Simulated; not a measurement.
# YSn3: the cost of one run

Program: an electronic-structure code. Level of theory: DFT PBE, scalar-relativistic, plane waves, PAW. These are calculated values, not measurements.

1 further run of the same task is left out (set aside as unsound or not needed).

### Step 1. The structure to begin with

It takes space group Pm-3m (No. 221, cubic). Conventional cell: a = 4.666 Å, b = 4.666 Å, c = 4.666 Å, α = 90.00°, β = 90.00°, γ = 90.00°. Y (site symmetry m-3m) has 12 Sn at 3.30 Å as nearest neighbours. Sn (site symmetry 4/mmm) has 8 Sn at 3.30 Å and 4 Y at 3.30 Å as nearest neighbours.

As a file:

```
CELL_PARAMETERS angstrom
4.66600 0.00000 0.00000
0.00000 4.66600 0.00000
0.00000 0.00000 4.66600
ATOMIC_POSITIONS crystal
Y 0.00000 0.00000 0.00000
Sn 0.00000 0.50000 0.50000
Sn 0.50000 0.00000 0.50000
Sn 0.50000 0.50000 0.00000
```

The structure comes from the Crystallography Open Database.

### Step 2. A random distortion, cell strained

Against the listed cell: strain xx, yy, zz, yz, xz, xy = +1.7, +1.7, +1.1, -0.5, +0.5, +0.3 %; atoms moved by 0.06 Å root mean square, at most 0.08 Å.

File input.yaml:

```yaml
crystal:
  lattice:
    - [4.74452878, 0.01460458, 0.02333]
    - [0.01460458, 4.74574194, -0.02314336]
    - [0.02333, -0.02314336, 4.7191924]
  atoms:
    - { symbol: "Y", position: [-0.0073403343, -0.0002186027, -0.0062001715] }
    - { symbol: Sn, position: [0.0124067724, 0.4957758251, 0.5063844835] }
    - { symbol: Sn, position: [0.489882126, 0.0125053579, 0.498004715] }
    - { symbol: Sn, position: [0.5050535791, 0.4919395628, 0.001810973] }
basis:
  ecutwfc: 420
kpoints:
  mp_grid: { grid: [8, 8, 8] }
hamiltonian:
  xc: pbe
scf:
  occupations: { method: gaussian, width: 0.1 }
output:
  forces: true
  stress: true
  eigenvalues: true
```

Launch:

```bash
dft run input.yaml --threads 1 --pin off --max-ram 1331MiB --backend cpu --events-out ev --progress --plain --runs-dir out
```

Q: Estimate wall time and peak memory on 1 thread of an Arm CPU, shared host.

About 71 s, with a peak of 0.81 GiB.
